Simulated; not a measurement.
# YbP: the cost of one run

Computed with an electronic-structure code (DFT PBE+U (U_eff = 6 eV on Yb 4f), scalar-relativistic, plane waves, PAW, unless a step's input says otherwise).

2 further runs of the same task are left out: 2 set aside as unsound or not needed.

## 1. The starting structure

The structure is cubic, space group Fm-3m (No. 225). Conventional cell: a = 5.552 Å, b = 5.552 Å, c = 5.552 Å, α = 90.00°, β = 90.00°, γ = 90.00°. Yb (site symmetry m-3m) has 6 P at 2.78 Å as nearest neighbours. P (site symmetry m-3m) is surrounded by 6 Yb at 2.78 Å.

Structure file:

```xyz
2
Lattice="0.0000 2.7758 2.7758 2.7758 0.0000 2.7758 2.7758 2.7758 0.0000" Properties=species:S:1:pos:R:3 pbc="T T T"
Yb    2.7758    2.7758    2.7758
P     0.0000    0.0000    0.0000
```

The cell is the measured one, not relaxed. An earlier run on this cell at PBE+U (U_eff = 6 eV on Yb 4f) gave 5.72 GPa at 21.387 Å³/atom (10×10×10 mesh), a metal on this mesh, no moment left. The cell is compressed at this level.

## 2. Bands on a fine mesh, Fermi surface

The input, input.yaml:

```yaml
crystal:
  lattice:
    - [0.0, 2.7757514941, 2.7757514941]
    - [2.7757514941, 0.0, 2.7757514941]
    - [2.7757514941, 2.7757514941, 0.0]
  atoms:
    - { symbol: Yb, position: [0.5, 0.5, 0.5], spin: 0.05 }
    - { symbol: P, position: [0.0, 0.0, 0.0] }
basis:
  ecutwfc: 420
  ecutrho_ratio: 4
kpoints:
  mp_grid: { grid: [10, 10, 10] }
hamiltonian:
  xc: pbe
  hubbard: { sites: [{ species: Yb, l: f, u_eff: 6.0 }] }
scf:
  occupations: { method: gaussian, width: 0.05 }
  lower_state_search: "off"
output:
  forces: true
  stress: true
  eigenvalues: true
  populations: true
  hubbard: { sites: [{ species: Yb, l: f }] }
  eigenstates:
    nscf_kmesh: { grid: [18, 18, 18] }
    de_dk: true
    e_range: [-2.5, 2.5]
  write_density: true
  write_potential: true
  elf: true
  volumetric_format: npy
magnetization:
  spin_polarized: true
checkpoint:
  read: start.run
  write: ck
  compress: false
  write_wavefunctions: false
  write_every: 100000
```

The run starts from a saved state of the same cell, the folder start.run.

On the command line:

```sh
$ dft run input.yaml --threads 4 --pin off --max-ram 9216MiB --backend cpu --events-out ev --progress --plain --runs-dir out
```

Q: Estimate wall time and peak memory on 4 threads of Arm Neoverse V2, shared host.

About 5 s, with a peak of 0.51 GiB.
